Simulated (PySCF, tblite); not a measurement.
# C₆H₁₅AsSi: geometry, infrared bands and NMR shifts

Wanted: the infrared bands and NMR shifts of C₆H₁₅AsSi (`C[C@@H]1C[SiH2]CCC[AsH]1`), by calculation.

Computed with tblite 0.8.0 and PySCF 2.14.0, with density-fitted response routines of our own, on a single molecule in the gas phase. Atoms count from 0, in the outputs and in this text.

## (1) Starting geometry

23 atoms, charge 0, multiplicity 1; geometry from: force field or distance geometry start.

Bonds of the start (Å): C0–C1 1.51, C1–C2 1.49, C2–Si3 1.81, Si3–C4 1.83, C4–C5 1.50, C5–C6 1.52, C6–As7 1.97, As7–C1 1.98, C0–H8 1.10, C0–H9 1.11, C0–H10 1.12, C1–H11 1.12, C2–H12 1.11, C2–H13 1.12, Si3–H14 1.49, Si3–H15 1.46, C4–H16 1.11, C4–H17 1.12, C5–H18 1.10, C5–H19 1.13, C6–H20 1.13, C6–H21 1.10, As7–H22 1.54.

## (2) Relaxing the molecule with GFN2-xTB

What the job is given:

```
{"job": {"kind": "relax", "xc": "GFN2-xTB", "basis": "xTB"}, "charge": 0, "multiplicity": 1}
C     -2.827900    -0.645300    -0.248300
C     -1.391700    -0.306300     0.073000
C     -1.023800     1.071200    -0.362700
Si     0.392700     1.867100     0.441200
C      1.917100     0.881600     0.680600
C      2.154300    -0.233700    -0.290000
C      1.471800    -1.530000     0.100100
As    -0.204800    -1.522700    -0.934800
H     -3.531800    -0.145900     0.438700
H     -2.956900    -1.747000    -0.265500
H     -3.030500    -0.205400    -1.260700
H     -1.189000    -0.500900     1.162200
H     -0.945900     1.086800    -1.470800
H     -1.933900     1.699100    -0.155300
H     -0.045600     2.356300     1.777800
H      0.746300     3.071500    -0.314100
H      1.978100     0.555400     1.744200
H      2.782400     1.580500     0.554400
H      1.966400     0.038400    -1.342300
H      3.258800    -0.467000    -0.236000
H      1.150900    -1.524400     1.178500
H      2.059900    -2.421200    -0.145700
H     -0.801500    -2.931200    -1.114400
```

Started as:

```sh
OMP_NUM_THREADS=1 python probes_run.py task.json out
```

This one command runs all jobs of the session in turn.

Log:

```text
step      E/eV     max force
  0    -667.39034    3.000
  1    -667.85400    2.163
  2    -668.04604    1.233
  3    -668.18375    0.776
  4    -668.24108    0.703
  5    -668.28913    0.608
  6    -668.33398    0.501
  7    -668.38192    0.434
  8    -668.42760    0.434
  9    -668.46497    0.406
 10    -668.48979    0.375
 11    -668.50755    0.425
 12    -668.52285    0.403
 13    -668.53487    0.356
 14    -668.54427    0.246
 15    -668.55174    0.257
 16    -668.55720    0.186
 17    -668.56070    0.128
 18    -668.56330    0.109
 19    -668.56563    0.107
 20    -668.56746    0.090
 21    -668.56873    0.069
 22    -668.56974    0.068
 23    -668.57074    0.083
 24    -668.57177    0.073
 25    -668.57271    0.081
 26    -668.57358    0.084
 27    -668.57459    0.105
 28    -668.57588    0.110
 29    -668.57722    0.075
 30    -668.57823    0.062
 31    -668.57893    0.064
 32    -668.57951    0.068
 33    -668.58006    0.057
 34    -668.58053    0.045
 35    -668.58089    0.038
 36    -668.58119    0.042
 37    -668.58150    0.045
 38    -668.58185    0.045
 39    -668.58223    0.053
 40    -668.58261    0.045
 41    -668.58296    0.044
 42    -668.58325    0.035
 43    -668.58351    0.032
 44    -668.58375    0.039
 45    -668.58398    0.031
 46    -668.58416    0.028
 47    -668.58428    0.022
 48    -668.58438    0.032
 49    -668.58448    0.032
 50    -668.58457    0.020
 51    -668.58465    0.020
 52    -668.58473    0.021
 53    -668.58481    0.025
 54    -668.58488    0.017
 55    -668.58494    0.014
 56    -668.58498    0.019
 57    -668.58503    0.020
 58    -668.58508    0.015
 59    -668.58513    0.016
 60    -668.58517    0.013
 61    -668.58521    0.017
 62    -668.58526    0.017
 63    -668.58531    0.016
 64    -668.58537    0.019
 65    -668.58543    0.018
 66    -668.58551    0.025
 67    -668.58559    0.019
 68    -668.58565    0.013
 69    -668.58569    0.012
 70    -668.58574    0.019
 71    -668.58579    0.020
 72    -668.58584    0.020
 73    -668.58588    0.013
 74    -668.58592    0.012
 75    -668.58595    0.013
 76    -668.58600    0.018
 77    -668.58605    0.020
 78    -668.58610    0.014
 79    -668.58615    0.015
 80    -668.58620    0.015
 81    -668.58625    0.015
 82    -668.58630    0.016
 83    -668.58636    0.018
 84    -668.58643    0.021
 85    -668.58652    0.021
 86    -668.58664    0.023
 87    -668.58679    0.027
 88    -668.58701    0.034
 89    -668.58734    0.042
 90    -668.58781    0.054
 91    -668.58838    0.065
 92    -668.58898    0.058
 93    -668.58944    0.086
 94    -668.59013    0.077
 95    -668.59072    0.052
 96    -668.59169    0.065
 97    -668.59218    0.061
 98    -668.59299    0.053
 99    -668.59353    0.045
100    -668.59390    0.050
101    -668.59440    0.068
102    -668.59496    0.075
103    -668.59577    0.081
104    -668.59643    0.053
105    -668.59704    0.056
106    -668.59758    0.061
107    -668.59805    0.047
108    -668.59849    0.050
109    -668.59900    0.053
110    -668.59941    0.053
111    -668.59987    0.048
112    -668.60040    0.044
113    -668.60100    0.050
114    -668.60169    0.058
115    -668.60244    0.061
116    -668.60331    0.067
117    -668.60444    0.079
118    -668.60591    0.112
119    -668.60786    0.115
120    -668.61130    0.165
121    -668.61394    0.126
122    -668.61714    0.129
123    -668.62121    0.163
124    -668.62626    0.178
125    -668.63121    0.181
126    -668.62782    0.311
127    -668.63942    0.135
128    -668.64269    0.129
129    -668.64958    0.318
130    -668.65617    0.220
131    -668.66256    0.178
132    -668.67286    0.225
133    -668.67767    0.195
134    -668.68102    0.150
135    -668.68499    0.156
136    -668.68839    0.126
137    -668.69125    0.112
138    -668.69351    0.116
139    -668.69627    0.106
140    -668.69860    0.104
141    -668.70068    0.089
142    -668.70239    0.088
143    -668.70395    0.076
144    -668.70547    0.097
145    -668.70729    0.094
146    -668.70922    0.078
147    -668.71063    0.075
148    -668.71195    0.072
149    -668.71289    0.056
150    -668.71353    0.049
151    -668.71404    0.044
152    -668.71458    0.038
153    -668.71511    0.042
154    -668.71557    0.044
155    -668.71597    0.037
156    -668.71634    0.034
157    -668.71672    0.045
158    -668.71708    0.047
159    -668.71742    0.038
160    -668.71779    0.035
161    -668.71822    0.046
162    -668.71864    0.044
163    -668.71900    0.045
164    -668.71929    0.037
165    -668.71959    0.037
166    -668.71996    0.048
167    -668.72037    0.049
168    -668.72076    0.039
169    -668.72110    0.034
170    -668.72138    0.036
171    -668.72163    0.035
172    -668.72186    0.034
173    -668.72206    0.025
174    -668.72222    0.025
175    -668.72235    0.024
176    -668.72245    0.023
177    -668.72252    0.017
178    -668.72257    0.016
179    -668.72259    0.010
180    -668.72261    0.008
```

Along the way: (not every step is listed)

| step | energy from step 0 (eV) | largest force (eV/Å) |
| --- | --- | --- |
| 0 | 0.0000 | 2.9999 |
| 1 | -0.4637 | 2.1627 |
| 2 | -0.6557 | 1.2326 |
| 3 | -0.7934 | 0.7759 |
| 4 | -0.8507 | 0.7030 |
| 5 | -0.8988 | 0.6082 |
| 6 | -0.9436 | 0.5005 |
| 7 | -0.9916 | 0.4336 |
| 8 | -1.0373 | 0.4343 |
| 24 | -1.1814 | 0.0733 |
| 40 | -1.1923 | 0.0450 |
| 56 | -1.1946 | 0.0190 |
| 72 | -1.1955 | 0.0199 |
| 88 | -1.1967 | 0.0337 |
| 104 | -1.2061 | 0.0531 |
| 120 | -1.2210 | 0.1651 |
| 136 | -1.2980 | 0.1265 |
| 152 | -1.3242 | 0.0382 |
| 168 | -1.3304 | 0.0387 |
| 175 | -1.3320 | 0.0242 |
| 176 | -1.3321 | 0.0233 |
| 177 | -1.3322 | 0.0169 |
| 178 | -1.3322 | 0.0155 |
| 179 | -1.3322 | 0.0099 |
| 180 | -1.3323 | 0.0083 |

Distances of close pairs at the start and the end, largest changes first:

| bond | before (Å) | after (Å) | change (Å) |
| --- | --- | --- | --- |
| C2–Si3 | 1.813 | 1.905 | +0.093 |
| Si3–C4 | 1.831 | 1.908 | +0.077 |
| C1–C2 | 1.491 | 1.527 | +0.037 |
| C5–H19 | 1.130 | 1.097 | -0.034 |
| C2–H13 | 1.125 | 1.094 | -0.031 |
| C0–H10 | 1.122 | 1.091 | -0.031 |
| C4–C5 | 1.497 | 1.528 | +0.031 |
| C6–H20 | 1.125 | 1.095 | -0.030 |

The next job starts from the end point, and lists it.

## (3) Harmonic vibrations with GFN2-xTB

What the job is given:

```
{"job": {"kind": "ir", "xc": "GFN2-xTB", "basis": "xTB"}, "charge": 0, "multiplicity": 1}
C     -2.779277    -0.798454    -0.204448
C     -1.350379    -0.310295     0.007740
C     -1.292477     1.216077     0.012280
Si     0.478197     1.917646    -0.040700
C      1.744553     0.841560     0.897305
C      2.371030    -0.280205     0.069961
C      1.422740    -1.440153    -0.207213
As    -0.111988    -1.016735    -1.395456
H     -3.448681    -0.376629     0.546571
H     -2.829099    -1.886063    -0.137083
H     -3.140488    -0.500371    -1.190110
H     -1.000148    -0.678268     0.980983
H     -1.825782     1.588396    -0.867053
H     -1.832087     1.600962     0.882228
H      0.451345     3.248948     0.588783
H      0.923451     2.048712    -1.442038
H      1.297750     0.414137     1.797294
H      2.547535     1.498664     1.236831
H      2.731010     0.129385    -0.879641
H      3.244991    -0.667376     0.607386
H      1.044789    -1.845224     0.737516
H      1.986991    -2.241611    -0.698520
H     -0.638727    -2.436121    -1.292537
```

Log:

```text
mode    cm-1     km/mol
  1      87.7      0.03
  2      99.7      0.16
  3     154.1      0.40
  4     161.9      0.10
  5     200.9      0.61
  6     224.7      0.13
  7     257.4      1.37
  8     283.4      0.45
  9     309.5      2.98
 10     374.2      1.44
 11     405.7     12.19
 12     476.6     58.50
 13     536.4     59.02
 14     546.4     30.59
 15     598.7      0.17
 16     664.7     22.64
 17     679.9    121.84
 18     710.8     67.58
 19     744.7     19.76
 20     753.5     23.37
 21     769.1    210.62
 22     785.5     68.86
 23     804.9     49.73
 24     822.1    177.08
 25     941.8      9.57
 26     954.8      9.25
 27     982.8     17.11
 28    1002.4      2.79
 29    1054.1      9.58
 30    1067.6     17.25
 31    1093.7      9.84
 32    1129.1      8.03
 33    1142.7     13.44
 34    1168.2     15.36
 35    1220.9      2.27
 36    1249.1      5.09
 37    1254.2      8.01
 38    1270.3      8.78
 39    1303.1      3.41
 40    1311.1      5.44
 41    1351.5      3.36
 42    1409.0      2.43
 43    1454.8      1.53
 44    1479.1      1.10
 45    1481.4      1.74
 46    1492.4      1.81
 47    1498.3      2.72
 48    1498.9      0.55
 49    1829.7    887.72
 50    2149.1    297.48
 51    2187.2    401.58
 52    2870.8     37.20
 53    2899.3     47.76
 54    2909.0     35.44
 55    2918.0     82.14
 56    2935.4     56.97
 57    2940.5     47.32
 58    2952.4     33.04
 59    2961.5     76.53
 60    2977.2     36.15
 61    2982.1     59.90
 62    2984.8     63.75
 63    2994.2     28.87
```

Which atoms move in the most intense modes:

| cm⁻¹ | km/mol | atoms |
| --- | --- | --- |
| 680 | 121.8 | H14 32 %, H15 20 %, C2 10 % |
| 769 | 210.6 | H15 40 %, H14 33 % |
| 822 | 177.1 | C4 14 %, H22 13 %, Si3 11 % |
| 1830 | 887.7 | H22 99 % |
| 2149 | 297.5 | H15 97 % |
| 2187 | 401.6 | H14 97 % |
| 2918 | 82.1 | H20 40 %, H21 29 %, H19 19 % |
| 2962 | 76.5 | H16 62 %, H17 25 % |

## (4) NMR shieldings: PBE0/pcSseg-1

The job, as its differences from that of step 3:

```diff
@@ -1,2 +1,2 @@
-{"job": {"kind": "ir", "xc": "GFN2-xTB", "basis": "xTB"}, "charge": 0, "multiplicity": 1}
+{"job": {"kind": "nmr", "xc": "PBE0", "basis": "pcSseg-1"}, "charge": 0, "multiplicity": 1}
 C     -2.779277    -0.798454    -0.204448
```

Level: GIAO PBE0/pcSseg-1 NMR shielding, non-relativistic, gas phase.

Log:

```text
coarse grid: 81904 points
cycle   1  E = -2761.9969785850  dE = -2.156e-01  |g| = 8.196e-01  |ddm| = 4.362e+00
cycle   2  E = -2761.9634323174  dE =  3.355e-02  |g| = 7.724e-01  |ddm| = 1.059e+00
cycle   3  E = -2762.0651234032  dE = -1.017e-01  |g| = 1.580e-01  |ddm| = 7.892e-01
cycle   4  E = -2762.0713488809  dE = -6.225e-03  |g| = 4.578e-02  |ddm| = 2.167e-01
cycle   5  E = -2762.0718238280  dE = -4.749e-04  |g| = 8.751e-03  |ddm| = 4.667e-02
cycle   6  E = -2762.0718423642  dE = -1.854e-05  |g| = 2.399e-03  |ddm| = 1.105e-02
cycle   7  E = -2762.0718436452  dE = -1.281e-06  |g| = 9.137e-04  |ddm| = 3.292e-03
final grid: 172832 points
cycle   8  E = -2762.0718669226  dE =  1.123e-07  |g| = 1.354e-03  |ddm| = 3.969e-03
cycle   9  E = -2762.0718662757  dE =  6.469e-07  |g| = 2.047e-03  |ddm| = 3.484e-03
cycle  10  E = -2762.0718674242  dE = -1.149e-06  |g| = 1.046e-04  |ddm| = 2.080e-03
cycle  11  E = -2762.0718674269  dE = -2.678e-09  |g| = 1.561e-05  |ddm| = 1.086e-04
cycle  12  E = -2762.0718674270  dE = -4.593e-11  |g| = 4.686e-06  |ddm| = 1.945e-05
converged SCF energy = -2762.0718674270

GIAO shielding tensors (ppm)
atom      isotropic    diamagn.    paramagn.     s11        s22        s33       span
  0 C      156.890     244.789     -87.899    132.395    152.601    185.675     53.280
  1 C      146.166     246.278    -100.112    131.064    142.599    164.835     33.771
  2 C      165.767     251.649     -85.881    153.919    157.297    186.087     32.168
  3 Si     384.965     879.114    -494.148    337.456    384.903    432.538     95.082
  4 C      172.595     251.688     -79.093    159.933    169.016    188.836     28.903
  5 C      155.573     245.321     -89.748    152.340    156.229    158.150      5.810
  6 C      152.539     247.538     -94.999    146.900    151.635    159.082     12.183
  7 As    1486.123    2875.443   -1389.320   1346.921   1486.582   1624.867    277.947
  8 H       30.239      28.716       1.523     25.598     27.294     37.825     12.227
  9 H       30.129      29.511       0.617     24.571     28.430     37.385     12.814
 10 H       30.371      29.762       0.609     26.622     28.575     35.915      9.293
 11 H       29.578      33.567      -3.990     26.445     29.482     32.807      6.362
 12 H       30.782      31.753      -0.970     27.201     29.214     35.932      8.731
 13 H       30.492      31.326      -0.834     25.424     28.161     37.892     12.468
 14 H       27.347      28.820      -1.473     23.025     25.360     33.656     10.631
 15 H       27.205      29.053      -1.848     24.255     25.537     31.823      7.568
 16 H       31.065      32.055      -0.990     28.046     29.183     35.966      7.920
 17 H       30.548      29.353       1.195     24.300     28.360     38.984     14.684
 18 H       29.988      30.054      -0.067     26.529     27.914     35.521      8.992
 19 H       29.201      28.630       0.571     22.847     27.783     36.974     14.128
 20 H       29.752      31.672      -1.921     24.682     28.907     35.666     10.985
 21 H       29.603      30.114      -0.510     23.110     28.348     37.352     14.242
 22 H       28.167      31.888      -3.720     20.764     24.966     38.772     18.009
```

Run time: 2.7 min. Hardware: 1 thread of Intel Xeon at 2.50GHz, shared host; peak memory 1.1 GiB.

Shifts follow as δ = σ(reference) − σ, with reference shieldings (ppm) from runs at the same level and on the same kind of geometry: 1H TMS 31.72, 13C TMS 186.9, 29Si TMS 349.2, 75As AsH3 1989. The references are single molecules in the gas phase. Shifts against hydride references such as AlH4− lie on their own scale. Atoms listed in one row are averaged.

| atoms | environment | σ (ppm) | δ (ppm) |
| --- | --- | --- | --- |
| C1 | sp3 CH bonded to As | 146.2 | 40.8 |
| C6 | sp3 CH2 bonded to As | 152.5 | 34.4 |
| C5 | sp3 CH2 in a ring | 155.6 | 31.4 |
| C0 | methyl carbon | 156.9 | 30.0 |
| C2 | sp3 CH2 bonded to Si | 165.8 | 21.2 |
| C4 | sp3 CH2 bonded to Si | 172.6 | 14.3 |
| H15 | hydrogen on a silicon bonded to 2 C, in a 7-membered ring | 27.20 | 4.51 |
| H14 | hydrogen on a silicon bonded to 2 C, in a 7-membered ring | 27.35 | 4.37 |
| H22 | hydrogen on an arsenic bonded to 2 C, in a 7-membered ring | 28.17 | 3.55 |
| H19 | hydrogen on an sp3 CH2 in a ring | 29.20 | 2.52 |
| H11 | hydrogen on an sp3 CH bonded to As | 29.58 | 2.14 |
| H21 | hydrogen on an sp3 CH2 bonded to As | 29.60 | 2.11 |
| H20 | hydrogen on an sp3 CH2 bonded to As | 29.75 | 1.97 |
| H18 | hydrogen on an sp3 CH2 in a ring | 29.99 | 1.73 |
| H8, H9, H10 | hydrogen on a methyl carbon | 30.25 | 1.47 |
| H13 | hydrogen on an sp3 CH2 bonded to Si | 30.49 | 1.22 |
| H17 | hydrogen on an sp3 CH2 bonded to Si | 30.55 | 1.17 |
| H12 | hydrogen on an sp3 CH2 bonded to Si | 30.78 | 0.93 |
| H16 | hydrogen on an sp3 CH2 bonded to Si | 31.07 | 0.65 |
| Si3 | silicon bonded to 2 C, 2 H, in a 7-membered ring | 385.0 | -35.8 |
| As7 | arsenic bonded to 2 C, H, in a 7-membered ring | 1486 | 503 |

Charges from the same density, by scheme (e):

| atoms | Mulliken | IAO | Hirshfeld | ESP fit |
| --- | --- | --- | --- | --- |
| C0 | -0.18 | -0.41 | -0.12 | -0.61 |
| C1 | -0.47 | -0.25 | -0.07 | 0.32 |
| C2 | -0.46 | -0.53 | -0.17 | -0.59 |
| Si3 | 0.65 | 0.72 | 0.32 | 0.45 |
| C4 | -0.54 | -0.54 | -0.16 | -0.27 |
| C5 | -0.20 | -0.24 | -0.07 | 0.10 |
| C6 | -0.35 | -0.42 | -0.12 | -0.10 |
| As7 | 0.09 | 0.31 | 0.17 | -0.24 |

Mayer bond orders: C0–C1 1.03, C1–C2 0.98, C2–Si3 0.90, Si3–C4 0.89, C4–C5 1.04, C5–C6 1.02, C6–As7 1.00, As7–C1 0.95.

Ring of atoms C1, C2, Si3, C4, C5, C6, As7: NICS(0) -3.3, NICS(1) -2.6, NICS(1)zz 4.5 ppm (means of both faces).

## (5) Summary of results

```
                                                              quantity                                                                             value
                             strongest single infrared mode (GFN2-xTB)                                                             1830 cm⁻¹, 888 km/mol
                                          zero-point energy (GFN2-xTB)                                                                    118.3 kcal/mol
                                13C shifts against TMS (PBE0/pcSseg-1)                                            40.8, 34.4, 31.4, 30.0, 21.2, 14.3 ppm
1H shifts against TMS (PBE0/pcSseg-1, means over atoms taken as alike)  4.51, 4.37, 3.55, 2.52, 2.14, 2.11, 1.97, 1.73, 1.47, 1.22, 1.17, 0.93, 0.65 ppm
                               29Si shifts against TMS (PBE0/pcSseg-1)                                                                         -35.8 ppm
                              75As shifts against AsH3 (PBE0/pcSseg-1)                                                                           503 ppm
```

**Reading.** Relaxing lowered the energy by 1.332 eV in 180 steps; the close pair that moved most is C2–Si3, from 1.813 to 1.905 Å. No mode is imaginary among the 63: a minimum at this level. The strongest single mode, at 1830 cm⁻¹, moves mainly H22. GFN2-xTB is a fitted tight-binding method: band positions and strengths are rough. Its intensities can rank the bands wrongly. At PBE0/pcSseg-1: The widest tensor belongs to As7: span 278 ppm, with a paramagnetic part of -1389 ppm. Spin-orbit coupling is left out, which matters for shieldings and couplings at and beside the heavy atoms.
